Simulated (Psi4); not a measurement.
# PBE0/def2-TZVP (ints tolerance 1e-08, sweep point 4) run of TiO2 (SMILES [O]=[Ti]=[O])

What is the vertical ionisation energy of TiO2 at PBE0/def2-TZVP (ints tolerance 1e-08, sweep point 4)? 

The results are computed with Psi4 1.11.

4 further runs of the same task are left out: 4 set aside as unsound or not needed.

## Step 1: The molecule

The species is TiO2 (3 atoms), meant as a singlet with charge 0. SMILES: `[O]=[Ti]=[O]`. The shape is that of a PBE0-D4/def2-TZVP optimisation.

Bond lengths: O1–Ti2 1.628 Å, Ti2–O3 1.628 Å. Angles: O1–Ti2–O3 111.8°.

## Step 2: A single-point energy at PBE0/def2-TZVP (ints tolerance 1e-08, sweep point 4)

job.dat

```
memory 1600 mb

molecule system {
  O      0.921000     0.928800     0.444600
  Ti     0.135000    -0.492000     0.331600
  O     -1.056100    -0.436800    -0.776200
  symmetry c1
}

set {
  basis def2-TZVP
  puream true
  scf_type direct
  dft_radial_points 99
  dft_spherical_points 590
  ints_tolerance 1e-08
  maxiter 60
}

result, w = energy('pbe0', return_wfn=True)
```

Launch:

```bash
$ psi4 -n 1 job.dat job.out
```

job.out:

```text
Psi4 1.11 release

   => Loading Basis Set <=

    Name: DEF2-TZVP
    Role: ORBITAL
    Keyword: BASIS

         ---------------------------------------------------------
                                   SCF
                              RKS Reference
                        1 Threads,   1525 MiB Core
         ---------------------------------------------------------

  ==> Geometry <==

    Molecular point group: c1
    Full point group: Cs

    Geometry (in Angstrom), charge = 0, multiplicity = 1:

       Center              X                  Y                   Z               Mass
    ------------   -----------------  -----------------  -----------------  -----------------
         O            0.851224613707     1.179512885962    -0.000000000000    15.994914619570
         TI           0.193941017974    -0.309518985685    -0.000000000000    47.947941980000
         O           -1.432601438687    -0.251668085266     0.000000000000    15.994914619570

  Running in c1 symmetry.

  Rotational constants: A =      1.05458  B =      0.29018  C =      0.22756 [cm^-1]
  Rotational constants: A =  31615.64613  B =   8699.23450  C =   6822.09436 [MHz]
  Nuclear repulsion =  127.009919010096411

  Charge       = 0
  Multiplicity = 1
  Electrons    = 38
  Nalpha       = 19
  Nbeta        = 19

  ==> Algorithm <==

  SCF Algorithm Type is DIRECT.
  DIIS enabled.
  MOM disabled.
  Fractional occupation disabled.
  Guess Type is SAD.
  Energy threshold   = 1.00e-06
  Density threshold  = 1.00e-06
  Integral threshold = 1.00e-08

  ==> Primary Basis <==

  Basis Set: DEF2-TZVP
    Blend: DEF2-TZVP
    Number of shells: 37
    Number of basis functions: 107
    Number of Cartesian functions: 124
    Spherical Harmonics?: true
    Max angular momentum: 3

  ==> DFT Potential <==

   => LibXC <=

    Version 7.1.2

   => Composite Functional: PBE0 <=

    PBE0 Hyb-GGA Exchange-Correlation Functional

    Deriv               =              1
    GGA                 =           TRUE
    Meta                =          FALSE

    Exchange Hybrid     =           TRUE
    MP2 Hybrid          =          FALSE

   => Exchange Functionals <=

    0.7500   Perdew, Burke & Ernzerhof

   => Exact (HF) Exchange <=

    0.2500               HF

   => Correlation Functionals <=

    1.0000   Perdew, Burke & Ernzerhof

   => LibXC Density Thresholds  <==

    XC_HYB_GGA_XC_PBEH:  1.00E-15

   => Molecular Quadrature <=

    Radial Scheme          =       TREUTLER
    Pruning Scheme         =           NONE
    Nuclear Scheme         =       TREUTLER

    Blocking Scheme        =         OCTREE
    BS radius alpha        =              1
    Pruning alpha          =              1
    Radial Points          =             99
    Spherical Points       =            590
    Total Points           =         169777
    Total Blocks           =           1346
    Max Points             =            256
    Max Functions          =            105
    Weights Tolerance      =       1.00E-15

   => Loading Basis Set <=

    Name: (DEF2-TZVP AUX)
    Role: JKFIT
    Keyword: DF_BASIS_SCF

  Starting with a DF guess...

  ==> Integral Setup <==

  DFHelper Memory: AOs need 0.039 GiB; user supplied 0.718 GiB.
  SCF_SUBTYPE=INCORE selected. In-core MEM_DF algorithm will be used.
  Using in-core AOs.

  ==> MemDFJK: Density-Fitted J/K Matrices <==

    J tasked:                   Yes
    K tasked:                   Yes
    wK tasked:                   No
    Memory [MiB]:               735
    Algorithm:                 Core
    Schwarz Cutoff:           1E-08
    Mask sparsity (%):       2.6378
    Fitting Condition:        1E-10

   => Auxiliary Basis Set <=

  Basis Set: (DEF2-TZVP AUX)
    Blend: DEF2-UNIVERSAL-JKFIT
    Number of shells: 108
    Number of basis functions: 418
    Number of Cartesian functions: 563
    Spherical Harmonics?: true
    Max angular momentum: 6

  Cached 100.0% of DFT collocation blocks in 0.399 [GiB].

  Minimum eigenvalue in the overlap matrix is 3.3481474089E-03.
  Reciprocal condition number of the overlap matrix is 7.4152998424E-04.
    Using symmetric orthogonalization.

  ==> Pre-Iterations <==

  SCF Guess: Superposition of Atomic Densities via on-the-fly atomic UHF (no occupation information).

   -------------------------
    Irrep   Nso     Nmo
   -------------------------
     A        107     107
   -------------------------
    Total     107     107
   -------------------------

  ==> Iterations <==

                           Total Energy        Delta E     RMS |[F,P]|

   @DF-RKS iter SAD:  -998.74125097389106   -9.98741e+02   0.00000e+00
   @DF-RKS iter   1:  -998.93611132325259   -1.94860e-01   1.28158e-02 ADIIS/DIIS
   @DF-RKS iter   2:  -980.89638511938779    1.80397e+01   6.13760e-02 ADIIS/DIIS
   @DF-RKS iter   3:  -998.67424314349489   -1.77779e+01   1.59226e-02 ADIIS/DIIS
   @DF-RKS iter   4:  -999.59278491998771   -9.18542e-01   3.99853e-03 ADIIS/DIIS
   @DF-RKS iter   5:  -999.64478143620761   -5.19965e-02   1.31561e-03 ADIIS/DIIS
   @DF-RKS iter   6:  -999.65159805937151   -6.81662e-03   1.94459e-04 ADIIS/DIIS
   @DF-RKS iter   7:  -999.65172039289314   -1.22334e-04   7.27661e-05 DIIS
   @DF-RKS iter   8:  -999.65173326049410   -1.28676e-05   4.52516e-05 DIIS
   @DF-RKS iter   9:  -999.65174222686699   -8.96637e-06   3.53627e-06 DIIS
   @DF-RKS iter  10:  -999.65174228602893   -5.91619e-08   7.55302e-07 DIIS

  DF guess converged.

  ==> DirectJK: Integral-Direct J/K Matrices <==

    J tasked:                  Yes
    K tasked:                  Yes
    wK tasked:                  No
    Integrals threads:           1
    Screening Type:           CSAM
    Screening Cutoff:        1E-08
    Incremental Fock:           No

   @RKS iter  11:  -999.65173646901314   -9.99652e+02   4.71144e-06 DIIS
   @RKS iter  12:  -999.65173647437609   -5.36295e-09   2.10477e-07 DIIS
  Energy and wave function converged.

  ==> Post-Iterations <==

   Electrons on quadrature grid:
      Ntotal   =   38.0000000369 ; deviation = 3.689e-08

    Orbital Energies [Eh]
    ---------------------

    Doubly Occupied:

       1A   -179.118243     2A    -19.987805     3A    -19.161624
       4A    -19.161607     5A    -16.670934     6A    -16.670435
       7A    -16.666301     8A     -2.414314     9A     -1.530114
      10A     -1.525675    11A     -1.515728    12A     -0.874585
      13A     -0.858752    14A     -0.353540    15A     -0.340151
      16A     -0.329837    17A     -0.312401    18A     -0.301084
      19A     -0.266009

    Virtual:

      20A     -0.100824    21A     -0.063895    22A     -0.061504
      23A      0.005769    24A      0.019501    25A      0.050316
      26A      0.086116    27A      0.093224    28A      0.120949
      29A      0.134732    30A      0.139159    31A      0.140739
      32A      0.151918    33A      0.194665    34A      0.222462
      35A      0.501651    36A      0.520030    37A      0.535000
      38A      0.536791    39A      0.544018    40A      0.575622
      41A      0.600393    42A      0.603596    43A      0.615305
      44A      0.618871    45A      0.653809    46A      0.821064
      47A      0.839526    48A      1.038961    49A      1.176657
      50A      1.298632    51A      1.313471    52A      1.352149
      53A      1.352174    54A      1.353949    55A      1.390202
      56A      1.428453    57A      1.565076    58A      1.610827
      59A      1.659620    60A      1.798072    61A      1.798419
      62A      1.866028    63A      1.894232    64A      1.917224
      65A      1.957067    66A      2.015393    67A      2.088450
      68A      2.250656    69A      2.261681    70A      2.307193
      71A      2.326494    72A      2.445074    73A      2.482685
      74A      2.778242    75A      2.821988    76A      2.836989
      77A      2.869531    78A      3.055343    79A      3.057388
      80A      3.944640    81A      4.099656    82A      5.170342
      83A      5.179805    84A      5.184482    85A      5.184517
      86A      5.185544    87A      5.193874    88A      5.217387
      89A      5.249175    90A      5.386155    91A      5.387230
      92A      5.452290    93A      5.456374    94A      5.817485
      95A      5.848361    96A      6.286646    97A      6.314201
      98A      6.320053    99A      6.328344   100A      6.566504
     101A      6.577951   102A      6.589737   103A      6.665281
     104A      6.892195   105A      7.103825   106A     43.652669
     107A     43.686562

    Final Occupation by Irrep:
              A
    DOCC [    19 ]
    NA   [    19 ]
    NB   [    19 ]

  @RKS Final Energy:  -999.65173647437609

   => Energetics <=

    Nuclear Repulsion Energy =            127.0099190100964108
    One-Electron Energy =               -1625.6945652345059443
    Two-Electron Energy =                 543.6151639158707667
    DFT Exchange-Correlation Energy =     -44.5822541658372486
    Empirical Dispersion Energy =           0.0000000000000000
    VV10 Nonlocal Energy =                  0.0000000000000000
    Total Energy =                       -999.6517364743760936

Computation Completed

Properties will be evaluated at   0.000000,   0.000000,   0.000000 [a0]

Properties computed using the SCF density matrix

 Multipole Moments:

 ------------------------------------------------------------------------------------
     Multipole            Electronic (a.u.)      Nuclear  (a.u.)        Total (a.u.)
 ------------------------------------------------------------------------------------

 L = 1.  Multiply by 2.5417464519 to convert [e a0] to [Debye]
 Dipole X            :          2.1506884           -0.7262448            1.4244436
 Dipole Y            :         -3.4326091            1.1590460           -2.2735631
 Dipole Z            :         -0.0000000            0.0000000           -0.0000000
 Magnitude           :                                                    2.6829329

 ------------------------------------------------------------------------------------

	total time  =          7 seconds =       0.12 minutes

    Psi4 run time: 0:00:06.75
```

It took 7.8 s on 1 thread of Intel Xeon 6975P-C (Granite Rapids), shared host; peak memory 0.69 GiB.

(Continued in part 2 of 2.)
